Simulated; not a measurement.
# InGa3Se2: one candidate of a structure search, part 3 of 3

Aim: relax a trial structure of InGa3Se2 and see where it ends.

DFT PBE, scalar-relativistic, plane waves, PAW. The steps go on from the part before.

**4. Relaxation on the finer mesh**

The end of the coarse run is made exact in the group found at a tolerance of 0.06 Å and reduced to its primitive cell.

input.yaml reads:

```yaml
crystal:
  lattice:
    - [-2.83121141, 2.83121141, 5.2864224256]
    - [2.83121141, -2.83121141, 5.2864224256]
    - [2.83121141, 2.83121141, -5.2864224256]
  atoms:
    - { symbol: In, position: [0.0, 0.0, 0.0] }
    - { symbol: Ga, position: [0.262633525, 0.262633525, 0.0] }
    - { symbol: Ga, position: [0.737366475, 0.737366475, 0.0] }
    - { symbol: Ga, position: [0.5, 0.5, 0.0] }
    - { symbol: Se, position: [0.5, 0.0, 0.5] }
    - { symbol: Se, position: [0.0, 0.5, 0.5] }
basis:
  ecutwfc: 420
kpoints:
  mp_grid: { grid: [10, 10, 10] }
hamiltonian:
  xc: pbe
scf:
  occupations: { method: gaussian, width: 0.1 }
output:
  forces: true
  stress: true
  eigenvalues: true
relax:
  adjacent_minimum: "off"
  f_tol: 0.01
  max_steps: 80
  cell: { stress_tol: 0.05 }
```

Command:

```bash
$ dft run input.yaml --threads 1 --pin off --max-ram 2560MiB --backend cpu --events-out ev --progress --plain --runs-dir out
```

Log:

```text
Warning: RAYON_NUM_THREADS=1 ignored (pool sized by the plan → 1); use --threads N
Engine: dft, x86_64-unknown-linux-gnu
Pseudopotentials: kind: paw
Pseudopotential: In, paw, valence charge 13, recommended cutoff 420 eV (normal), In.paw
Pseudopotential: Ga, paw, valence charge 13, recommended cutoff 420 eV (normal), Ga.paw
Pseudopotential: Se, paw, valence charge 16, recommended cutoff 420 eV (normal), Se.paw
Functional definition: PBE
  parameter kappa = 0.804
  parameter beta = 0.06672455060314922
  exchange = pbe_x(kappa = kappa, mu = beta*pi^2/3)
  correlation = pbe_c(beta = beta)
Crystal: 6 atoms, lattice volume = 169.499 Å³
Basis set: ecut = 420 eV, 3313 PW (Γ), exchange–correlation on 90×90×90 points (8 copies of the dense FFT grid, shifted against one another)
Bands: 51, of which v1, the nominal top of the filled ones, is band 42 counted from 1 (41 counted from 0)
Symmetry: 16 space group operations
Space group: I4/mmm (ITA 139), of the structure as read, at distance tolerance 5.5e-5 Å
k-points: 102 of 1000
Non-local potential: In, projectors of the file, l = 0: 2, l = 1: 2, l = 2: 2, l = 3: 2
Non-local potential: Ga, projectors of the file, l = 0: 2, l = 1: 2, l = 2: 3, l = 3: 1
Non-local potential: Se, projectors of the file, l = 0: 2, l = 1: 2, l = 2: 3, l = 3: 1
PAW form: soft (Blöchl's): semilocal exchange-correlation on the pseudo side does not see the compensation charge
PAW one-centre angular grid: In, 590 points (default); XC on 64 Gauss nodes
PAW one-centre angular grid: Ga, 590 points (default); XC on 64 Gauss nodes
PAW one-centre angular grid: Se, 590 points (default); XC on 64 Gauss nodes
Initial density: superposition of atomic densities (neutral atoms: chi_scale 0, normalization atom), corrected by the library's trained network
Initial wavefunctions: pseudopotential atomic-orbital guess
Functional: x = pbe(κ = 0.804, μ = 0.2195149727645171), c = pbe(β = 0.06672455060314922)
SCF iter   1: F=—  HF=-27884.818526 eV  |F-HF|=—  |Δ(HF+E_count)|=         —  Δρ=1.45e-3  dr2=5.76e-3  ethr=1.77e-3  ⟨swp⟩=6.8  Hψ=19164  notcnv=0  defer=8
preconditioner: auto → LDOS  [metal: Δε(μ)=0.030 eV  Ē_g=14.167 eV  σ=0.100 eV  W_gap=0.17  n_scr=36 (ndim 8)  ℏωp=22.8 eV  f_vac=0.065  D(μ)=2.19/eV (n_scr^D=10)  β→1.0]
SCF iter   2: F=—  HF=-27884.816402 eV  |F-HF|=—  |Δ(HF+E_count)|=   2.12e-3  Δρ=1.20e-3  dr2=1.47e-3  ethr=6.86e-6  ⟨swp⟩=2.0  Hψ=9292  notcnv=0  defer=11
SCF iter   3: F=—  HF=-27884.815797 eV  |F-HF|=—  |Δ(HF+E_count)|=   6.05e-4  Δρ=3.96e-4  dr2=2.34e-4  ethr=1.75e-6  ⟨swp⟩=2.0  Hψ=8208  notcnv=0  defer=11
SCF iter   4: F=—  HF=-27884.815617 eV  |F-HF|=—  |Δ(HF+E_count)|=   1.80e-4  Δρ=1.36e-4  dr2=3.36e-5  ethr=2.79e-7  ⟨swp⟩=2.0  Hψ=8208  notcnv=0  defer=11
SCF iter   5: F=—  HF=-27884.815644 eV  |F-HF|=—  |Δ(HF+E_count)|=   2.69e-5  Δρ=2.85e-5  dr2=2.35e-6  ethr=4.00e-8  ⟨swp⟩=2.0  Hψ=7054  notcnv=0  defer=11
SCF iter   6: F=-27884.815644 eV  HF=-27884.815644 eV  |F-HF|=1.55e-8  |Δ(HF+E_count)|=   1.10e-7  Δρ=7.19e-6  dr2=8.38e-8  ethr=1.19e-10  ⟨swp⟩=7.9  Hψ=23763  notcnv=0
SCF 1 converged in 6 iterations: F = -27884.815644 eV  dr2 = 8.38e-8
relax step   1: F+E_penalty+E_count = -27884.81564394 eV  Δ(F+E_penalty+E_count) = +0.000e0 eV  max|allowed force component| = 2.103e-2 eV/Å  Δτ_max = 0.0000 Å  P = -0.132 GPa  Ω = 169.499 Å³  (6 SCF iters, dr2 threshold 1.00e-7 eV, accepted)
Crystal: 6 atoms, lattice volume = 168.713 Å³
Basis set: ecut = 420 eV, 3321 PW (Γ), exchange–correlation on 90×90×90 points (8 copies of the dense FFT grid, shifted against one another)
Initial density: handed on by an earlier stage of this run
Initial wavefunctions: those handed on with the density
iter 1 solved again at ethr=3.02e-6 eV; its pass at ethr=3.10e-3 eV (dr2=2.54e-3 eV) is discarded
SCF iter   1: F=—  HF=-27884.822566 eV  |F-HF|=—  |Δ(HF+E_count)|=         —  Δρ=8.90e-4  dr2=2.43e-3  ethr=3.02e-6  ⟨swp⟩=2.0  Hψ=24093  notcnv=0
preconditioner: auto → LDOS  [metal: Δε(μ)=0.005 eV  Ē_g=14.164 eV  σ=0.100 eV  W_gap=0.03  n_scr=36 (ndim 8)  ℏωp=22.9 eV  f_vac=0.071  D(μ)=2.36/eV (n_scr^D=14)  β→1.0]
SCF iter   2: F=—  HF=-27884.822137 eV  |F-HF|=—  |Δ(HF+E_count)|=   4.29e-4  Δρ=3.53e-4  dr2=2.33e-4  ethr=2.89e-6  ⟨swp⟩=2.0  Hψ=8477  notcnv=0
SCF iter   3: F=—  HF=-27884.822143 eV  |F-HF|=—  |Δ(HF+E_count)|=   5.69e-6  Δρ=2.03e-4  dr2=5.26e-5  ethr=2.78e-7  ⟨swp⟩=2.0  Hψ=8477  notcnv=0
SCF iter   4: F=—  HF=-27884.822097 eV  |F-HF|=—  |Δ(HF+E_count)|=   4.57e-5  Δρ=3.51e-5  dr2=3.53e-6  ethr=6.27e-8  ⟨swp⟩=2.0  Hψ=8442  notcnv=0
SCF iter   5: F=-27884.822097 eV  HF=-27884.822097 eV  |F-HF|=2.05e-7  |Δ(HF+E_count)|=   4.73e-7  Δρ=1.00e-5  dr2=2.33e-7  ethr=7.14e-10  ⟨swp⟩=6.9  Hψ=21858  notcnv=0
SCF 2 converged in 5 iterations: F = -27884.822097 eV  dr2 = 2.33e-7
relax step   2: F+E_penalty+E_count = -27884.82209672 eV  Δ(F+E_penalty+E_count) = -6.453e-3 eV  max|allowed force component| = 2.951e-2 eV/Å  Δτ_max = 0.0124 Å  P = +0.029 GPa  Ω = 168.713 Å³  energy of the carried Pulay correction = +1.218e-4 eV  (5 SCF iters, dr2 threshold 6.00e-7 eV, accepted)
Crystal: 6 atoms, lattice volume = 168.747 Å³
iter 1 solved again at ethr=2.52e-7 eV; its pass at ethr=3.10e-3 eV (dr2=2.12e-4 eV) is discarded
SCF iter   1: F=—  HF=-27884.822752 eV  |F-HF|=—  |Δ(HF+E_count)|=         —  Δρ=3.56e-4  dr2=2.21e-4  ethr=2.52e-7  ⟨swp⟩=3.0  Hψ=24462  notcnv=0
preconditioner: auto → LDOS  [metal: Δε(μ)=0.009 eV  Ē_g=14.155 eV  σ=0.100 eV  W_gap=0.05  n_scr=36 (ndim 8)  ℏωp=22.9 eV  f_vac=0.069  D(μ)=2.37/eV (n_scr^D=14)  β→1.0]
SCF iter   2: F=—  HF=-27884.822718 eV  |F-HF|=—  |Δ(HF+E_count)|=   3.42e-5  Δρ=1.31e-4  dr2=3.28e-5  ethr=2.52e-7  ⟨swp⟩=2.0  Hψ=8473  notcnv=0
SCF iter   3: F=—  HF=-27884.822743 eV  |F-HF|=—  |Δ(HF+E_count)|=   2.54e-5  Δρ=8.98e-5  dr2=7.72e-6  ethr=3.90e-8  ⟨swp⟩=2.0  Hψ=8477  notcnv=0
SCF iter   4: F=—  HF=-27884.822735 eV  |F-HF|=—  |Δ(HF+E_count)|=   7.61e-6  Δρ=2.11e-5  dr2=7.15e-7  ethr=9.19e-9  ⟨swp⟩=2.0  Hψ=8146  notcnv=0
SCF iter   5: F=-27884.822735 eV  HF=-27884.822735 eV  |F-HF|=5.98e-8  |Δ(HF+E_count)|=   2.57e-7  Δρ=6.13e-6  dr2=5.16e-8  ethr=2.06e-10  ⟨swp⟩=5.7  Hψ=19867  notcnv=0
SCF 3 converged in 5 iterations: F = -27884.822735 eV  dr2 = 5.16e-8
relax step   3: F+E_penalty+E_count = -27884.82273511 eV  Δ(F+E_penalty+E_count) = -6.384e-4 eV  max|allowed force component| = 1.768e-2 eV/Å  Δτ_max = 0.0046 Å  P = +0.009 GPa  Ω = 168.747 Å³  energy of the carried Pulay correction = +1.165e-4 eV  (5 SCF iters, dr2 threshold 1.73e-7 eV, accepted)
Crystal: 6 atoms, lattice volume = 168.897 Å³
Basis set: ecut = 420 eV, 3337 PW (Γ), exchange–correlation on 90×90×90 points (8 copies of the dense FFT grid, shifted against one another)
iter 1 solved again at ethr=3.50e-8 eV; its pass at ethr=3.10e-3 eV (dr2=2.94e-5 eV) is discarded
SCF iter   1: F=—  HF=-27884.822727 eV  |F-HF|=—  |Δ(HF+E_count)|=         —  Δρ=1.58e-4  dr2=2.94e-5  ethr=3.50e-8  ⟨swp⟩=2.0  Hψ=22446  notcnv=0
preconditioner: auto → LDOS  [metal: Δε(μ)=0.010 eV  Ē_g=14.150 eV  σ=0.100 eV  W_gap=0.05  n_scr=36 (ndim 8)  ℏωp=22.9 eV  f_vac=0.069  D(μ)=2.35/eV (n_scr^D=14)  β→1.0]
SCF iter   2: F=—  HF=-27884.822728 eV  |F-HF|=—  |Δ(HF+E_count)|=   4.38e-7  Δρ=2.90e-5  dr2=1.29e-6  ethr=3.50e-8  ⟨swp⟩=2.0  Hψ=8319  notcnv=0
SCF iter   3: F=—  HF=-27884.822762 eV  |F-HF|=—  |Δ(HF+E_count)|=   3.44e-5  Δρ=1.23e-5  dr2=2.81e-7  ethr=1.53e-9  ⟨swp⟩=2.0  Hψ=9497  notcnv=0
SCF iter   4: F=—  HF=-27884.822762 eV  |F-HF|=—  |Δ(HF+E_count)|=   9.80e-8  Δρ=4.81e-6  dr2=3.68e-8  ethr=3.35e-10  ⟨swp⟩=2.0  Hψ=9497  notcnv=0
SCF iter   5: F=-27884.822762 eV  HF=-27884.822762 eV  |F-HF|=6.48e-10  |Δ(HF+E_count)|=   2.71e-8  Δρ=1.28e-6  dr2=1.55e-9  ethr=2.33e-11  ⟨swp⟩=4.4  Hψ=18527  notcnv=0
SCF 4 converged in 5 iterations: F = -27884.822762 eV  dr2 = 1.55e-9
relax step   4: F+E_penalty+E_count = -27884.82276211 eV  Δ(F+E_penalty+E_count) = -2.700e-5 eV  max|allowed force component| = 2.229e-3 eV/Å  Δτ_max = 0.0033 Å  P = -0.014 GPa  Ω = 168.897 Å³  energy of the carried Pulay correction = +9.326e-5 eV  (5 SCF iters, dr2 threshold 1.95e-8 eV, accepted)
Initial wavefunctions: pseudopotential atomic-orbital guess (no wavefunctions were taken with the density)
iter 1 solved again at ethr=3.55e-7 eV; its pass at ethr=3.10e-3 eV (dr2=2.99e-4 eV) is discarded
SCF iter   1: F=—  HF=-27884.819925 eV  |F-HF|=—  |Δ(HF+E_count)|=         —  Δρ=2.45e-4  dr2=3.32e-6  ethr=3.55e-7  ⟨swp⟩=2.1  Hψ=29342  notcnv=0
preconditioner: auto → LDOS  [metal: Δε(μ)=0.009 eV  Ē_g=14.151 eV  σ=0.100 eV  W_gap=0.05  n_scr=36 (ndim 8)  ℏωp=22.9 eV  f_vac=0.068  D(μ)=2.35/eV (n_scr^D=14)  β→1.0]
SCF iter   2: F=—  HF=-27884.822615 eV  |F-HF|=—  |Δ(HF+E_count)|=   2.69e-3  Δρ=1.64e-5  dr2=1.48e-6  ethr=3.96e-9  ⟨swp⟩=2.9  Hψ=9585  notcnv=0
SCF iter   3: F=—  HF=-27884.822613 eV  |F-HF|=—  |Δ(HF+E_count)|=   2.16e-6  Δρ=8.51e-6  dr2=8.81e-8  ethr=1.77e-9  ⟨swp⟩=2.0  Hψ=8407  notcnv=0
SCF iter   4: F=—  HF=-27884.822615 eV  |F-HF|=—  |Δ(HF+E_count)|=   1.96e-6  Δρ=5.41e-6  dr2=3.31e-8  ethr=1.05e-10  ⟨swp⟩=2.0  Hψ=9510  notcnv=0
SCF iter   5: F=—  HF=-27884.822615 eV  |F-HF|=—  |Δ(HF+E_count)|=   3.41e-8  Δρ=1.03e-6  dr2=1.37e-9  ethr=3.94e-11  ⟨swp⟩=2.0  Hψ=9493  notcnv=0
SCF iter   6: F=—  HF=-27884.822615 eV  |F-HF|=—  |Δ(HF+E_count)|=   7.94e-9  Δρ=2.53e-7  dr2=1.70e-10  ethr=1.63e-12  ⟨swp⟩=2.0  Hψ=9513  notcnv=0
SCF iter   7: F=-27884.822615 eV  HF=-27884.822615 eV  |F-HF|=1.09e-11  |Δ(HF+E_count)|=  9.46e-11  Δρ=5.92e-8  dr2=1.11e-11  ethr=1.00e-12  ⟨swp⟩=4.3  Hψ=18833  notcnv=0
SCF 5 converged in 7 iterations: F = -27884.822615 eV  dr2 = 1.11e-11
relax step   5: F+E_penalty+E_count = -27884.82261528 eV  Δ(F+E_penalty+E_count) = +1.468e-4 eV  max|allowed force component| = 2.217e-3 eV/Å  Δτ_max = 0.0000 Å  P = -0.014 GPa  Ω = 168.897 Å³  stress off target by 2.08e-2 GPa  SCF on the basis re-selected at this cell (its energy is not comparable with the rows above)  (7 SCF iters)
basis re-selected at this cell: Δ(F+E_penalty+E_count) = +1.468e-4 eV, ΔP = +0.000 GPa vs the last step (what re-selecting the basis moved, of the pressure what is left beyond the Pulay correction that the steps carried, after the strain that the cell walked since its last selection, with what the two solves' SCF thresholds leave and, on support functions, any second-order correction that the steps lacked; it is no measure of the basis error at this ecutwfc). This SCF's stress stands 2.08e-2 GPa from its target on what of the cell is left free (relax.cell.stress_tol is 5.00e-2 GPa) and its largest allowed force component is 2.22e-3 eV/Å (relax.f_tol is 1.00e-2 eV/Å): within both
SCF converged after 7 iterations
Free energy (F): -27884.822615 eV
Harris-Foulkes:  -27884.822615 eV  (|F-HF|=1.09e-11)
Internal energy: -27884.810864 eV  (E = F + TS)
E sigma→0 (E₀):  -27884.816740 eV
Entropy (-TS):   -0.011751 eV (-1.958 meV/atom)
Fermi energy:    6.456921 eV
--- Per-component energies (eV) ---
  E_band       = -1123.983260
  E_kinetic    = 817.829622
  E_local      = -13183.614455  (includes V_loc(G=0)·N_el)
  E_nonlocal   = 440.143790
  E_hartree    = 6171.350865
  E_xc         = -629.182960
  E_vxc        = -465.818199  (∫ρ·V_xc dr)
  E_paw        = -13929.797160  (= ΣΔE_a)
  E_vpaw       = -1075.224449  (= ΣTr[D̂ρ^β])
  E_aug_tail   = -0.001482  (compensation charges beyond the density's cutoff)
  E_ewald      = -7571.539085
  E_smearing   = -0.011751  (= −TS)
  E_closure    = -0.000000  (closes the sum)
  Σ components = -27884.822615   (vs F -27884.822615, Δ=0.00e0)
--- Forces (eV/Å), atoms counted from 1 ---
  atom   1  In    -0.00000000     0.00000000    -0.00000000
  atom   2  Ga    -0.00000000     0.00000000    -0.00221689
  atom   3  Ga    -0.00000000    -0.00000000     0.00221689
  atom   4  Ga     0.00000000     0.00000000     0.00000000
  atom   5  Se     0.00000000     0.00000000    -0.00000000
  atom   6  Se     0.00000000    -0.00000000     0.00000000
  max |Σ_I F_I| component: 1.73e-18 eV/Å
--- Stress (GPa, compression-positive) ---
       -0.009962       0.000000       0.000000
        0.000000      -0.009962      -0.000000
        0.000000       0.000000      -0.020842
  P = ⅓ Tr σ = -0.0136 GPa (-0.136 kbar)
--- Band table (eV; the first three rows and the last of 102) ---
  k-point 0: bands = ["-41.0460", "-41.0458", "-41.0429", "-41.0424", "-40.9954", "-40.9954", "-40.9846", "-40.9846", "-40.9736", "-40.9734", "-8.9413", "-8.9301", "-8.9189", "-8.9085", "-8.9037", "-8.8248", "-8.8248", "-8.8079", "-8.8079", "-8.8035", "-8.3584", "-8.1621", "-8.1446", "-8.1223", "-8.1223", "-8.1120", "-8.1054", "-7.9536", "-7.9536", "-7.9486", "-6.5969", "-5.3451", "-0.1289", "1.1980", "1.5988", "2.0061", "2.0061", "2.9082", "4.0046", "4.0046", "4.6853", "4.8404", "6.5219", "6.5219", "7.4579", "9.9786", "9.9786", "10.9420", "12.3363", "12.6239", "12.7579"]
  k-point 1: bands = ["-41.0460", "-41.0458", "-41.0429", "-41.0425", "-40.9954", "-40.9954", "-40.9846", "-40.9846", "-40.9736", "-40.9734", "-8.9409", "-8.9289", "-8.9183", "-8.9090", "-8.9049", "-8.8256", "-8.8247", "-8.8082", "-8.8073", "-8.8038", "-8.3402", "-8.1615", "-8.1404", "-8.1225", "-8.1220", "-8.1073", "-8.1036", "-7.9540", "-7.9538", "-7.9502", "-6.5642", "-5.4234", "-0.2287", "0.9754", "1.1190", "2.2228", "2.8089", "2.9828", "3.5099", "4.0930", "4.5102", "5.4618", "6.7554", "6.7826", "7.3122", "9.2971", "9.9369", "11.3201", "12.1055", "12.4587", "13.2481"]
  k-point 2: bands = ["-41.0459", "-41.0458", "-41.0428", "-41.0425", "-40.9954", "-40.9954", "-40.9846", "-40.9846", "-40.9735", "-40.9734", "-8.9401", "-8.9255", "-8.9168", "-8.9102", "-8.9083", "-8.8277", "-8.8245", "-8.8092", "-8.8058", "-8.8047", "-8.2913", "-8.1609", "-8.1388", "-8.1229", "-8.1211", "-8.1104", "-8.0731", "-7.9548", "-7.9544", "-7.9536", "-6.4706", "-5.6226", "-0.5251", "0.3604", "0.9283", "2.8322", "3.0122", "3.2152", "3.9805", "4.1710", "4.3458", "6.3027", "6.8957", "7.2402", "7.4976", "8.2112", "9.7434", "11.5962", "11.9093", "12.1034", "12.2188"]
  k-point 101: bands = ["-41.0460", "-41.0458", "-41.0429", "-41.0424", "-40.9954", "-40.9954", "-40.9846", "-40.9846", "-40.9736", "-40.9734", "-8.9353", "-8.9295", "-8.9216", "-8.9080", "-8.9040", "-8.8317", "-8.8317", "-8.8115", "-8.8023", "-8.8023", "-8.3570", "-8.2443", "-8.1623", "-8.1193", "-8.1193", "-8.1058", "-7.9988", "-7.9538", "-7.9538", "-7.9486", "-6.5411", "-5.3554", "-0.4834", "0.0115", "1.8092", "1.8092", "2.4435", "4.1125", "4.1125", "5.0555", "5.2373", "5.3173", "5.7280", "7.6341", "7.6341", "9.4740", "9.4740", "10.8177", "11.1413", "11.2409", "11.4545"]
--- Relaxed structure (4 steps of the walk, 4 accepted, 1 SCFs on fresh bases) ---
  F+E_penalty+E_count = -27884.82261528 eV   max|allowed force component| = 2.217e-3 eV/Å   (the final SCF, on the basis selected at the relaxed cell)
  cell:  # Å, volume = 168.8966 Å³
    - [-2.811018214490454, 2.811018214490454, 5.343594889797874]
    - [2.811018214490454, -2.811018214490454, 5.343594889797874]
    - [2.811018214490454, 2.811018214490454, -5.343594889797874]
  atoms:
    - { symbol: In, position: [-2.73455804372891e-20, -2.7345580437291085e-20, -2.0737961299656743e-33] }
    - { symbol: Ga, position: [0.26368240269395177, 0.26368240269395177, 1.092875248029006e-33] }
    - { symbol: Ga, position: [0.7363175973060484, 0.7363175973060484, 1.0783176644180547e-33] }
    - { symbol: Ga, position: [0.5, 0.5, 1.8550538880883277e-33] }
    - { symbol: Se, position: [0.5, -2.734558043729004e-20, 0.5] }
    - { symbol: Se, position: [-2.734558043728912e-20, 0.5, 0.5] }
```

Run time: 2.5 min. Hardware: 1 thread of Intel Xeon Platinum 8488C (Sapphire Rapids), shared host; peak memory 0.95 GiB.

Relaxation path:

| step | energy from step 1 (eV/cell) | largest force component (eV/Å) | pressure (GPa) | volume (Å³) |
| --- | --- | --- | --- | --- |
| 1 | 0.0000 | 0.0210 | -0.13 | 169.50 |
| 2 | -0.0065 | 0.0295 | 0.03 | 168.71 |
| 3 | -0.0071 | 0.0177 | 0.01 | 168.75 |
| 4 | -0.0071 | 0.0022 | -0.01 | 168.90 |
| 5 | -0.0070 | 0.0022 | -0.01 | 168.90 |

Step 1 is the start. Step 5 repeats the geometry before it on a plane-wave basis chosen anew for that cell, so its energy need not be comparable with the rows above.

Lengths and angles in the start's conventional setting:

|  | before | after | change |
| --- | --- | --- | --- |
| a (Å) | 5.662 | 5.622 | -0.7 % |
| b (Å) | 5.662 | 5.622 | -0.7 % |
| c (Å) | 10.573 | 10.687 | +1.1 % |
| volume (Å³/atom) | 28.25 | 28.15 | -0.4 % |
| shortest distance (Å) | 2.510 | 2.526 | +0.6 % |
| space group (0.01 Å) | I4/mmm | I4/mmm | same |

Forces and stress were held to the start's 16 operations: a distortion of lower symmetry was not tested.

**5. Summary of results**

The summary covers parts 1 to 3. Changes of volume or cell count from the first structure of part 1.

| quantity | value |
| --- | --- |
| symmetry at the end (tolerance 0.05 Å) | space group I4/mmm (No. 139) |
| conventional cell | a = 5.622 Å, b = 5.622 Å, c = 10.687 Å, α = 90.00°, β = 90.00°, γ = 90.00° |
| volume | 28.15 Å³/atom |
| energy over the elements | +0.04 eV/atom |
| gap on the mesh | none (metal) |

The space group I4/mmm (No. 139) is kept, and the volume per atom grows by 6.3 % from the first guess. The formation energy of this structure is too near zero to say whether it is bound against the elements. No finished test with a distortion of lower symmetry is shown, so the end may be a saddle point. Spin polarisation is off in the runs that give these values; a magnetic solution could lie lower.
